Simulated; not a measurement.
Run this with the program, Python API and show what comes out.

`scan.py`
```python
# -*- coding: utf-8 -*-
"""Potential curve of CH5GeNSe along one bond."""

import dft as az
import numpy as np

BASIS_SET = "def2-SVP"
FUNCTIONAL = "b3lyp"


def main():
    mol = (
        az.Crystal.molecule()
        .atom("C", (-0.3606, 0.8313, -0.7429))
        .atom("N", (0.8451, 0.2228, -0.341))
        .atom("Ge", (0.1035, -1.1372, 0.6801))
        .atom("Se", (-1.7853, -0.1424, 0.1065))
        .atom("H", (-0.512, 0.8108, -1.8756))
        .atom("H", (-0.4434, 1.9544, -0.4282))
        .atom("H", (1.3749, 0.8671, 0.3237))
        .atom("H", (0.3791, -2.5073, 0.0236))
        .atom("H", (0.4873, -0.9459, 2.2366))
    )

    symbols = [site.symbol for site in mol.cartesian_sites]
    start = np.array([site.position_ang for site in mol.cartesian_sites])
    axis = (start[7] - start[2]) / np.linalg.norm(start[7] - start[2])
    moving = [7]
    lengths, energies = [1.359, 1.421, 1.482, 1.544, 1.606, 1.668, 1.729, 1.822], []
    for length in lengths:
        xyz = start.copy()
        xyz[moving] += (length - np.linalg.norm(start[7] - start[2])) * axis
        point = az.Crystal.molecule()
        for symbol, place in zip(symbols, xyz):
            point = point.atom(symbol, place.tolist())
        base = (
            point.calculation()
            .basis(gaussian=BASIS_SET)
            .functional(FUNCTIONAL)
        )
        summary = base.run(threads=1, pin="off").report
        energies.append(summary["free_energy_ev"])
        print(f"r = {length:6.3f} A  E = {energies[-1]:.5f} eV  <S^2> = {abs(summary['mean_field']['state']['spin_squared']):.3f}")

    # quartic fit about the minimum
    fit = np.polynomial.Polynomial.fit(lengths, np.array(energies) - min(energies), 4).convert()
    roots = [r.real for r in fit.deriv().roots() if abs(r.imag) < 1e-9 and fit.deriv(2)(r.real) > 0]
    r_e = min(roots, key=lambda r: abs(r - lengths[int(np.argmin(energies))]))
    print(f"minimum of the fit at {r_e:.4f} A, force constant {fit.deriv(2)(r_e):.2f} eV/A^2")


if __name__ == "__main__":
    main()
```

```console
$ python scan.py
r =  1.359 A  E = -124460.35687 eV  <S^2> = 0.000
r =  1.421 A  E = -124460.57895 eV  <S^2> = 0.000
r =  1.482 A  E = -124460.69313 eV  <S^2> = 0.000
r =  1.544 A  E = -124460.72765 eV  <S^2> = 0.000
r =  1.606 A  E = -124460.69945 eV  <S^2> = 0.000
r =  1.668 A  E = -124460.62396 eV  <S^2> = 0.000
r =  1.729 A  E = -124460.51535 eV  <S^2> = 0.000
r =  1.822 A  E = -124460.30438 eV  <S^2> = 0.000
minimum of the fit at 1.5440 A, force constant 16.33 eV/A^2
```

Notes:
- Total energies depend on the basis set; only differences at equal settings carry meaning.
- The rest of the molecule is held rigid at a force-field or estimated start geometry, and the basis set is modest; single-reference methods fail as a bond breaks.
- b3lyp holds the VWN-RPA fit, as in Gaussian; the form of ORCA and Turbomole is b3lyp5.
- The orbitals are restricted, so S² is zero by construction.
- Timing: 45 s on 1 thread of Arm Neoverse V2 (shared host), peak memory 0.36 GiB.
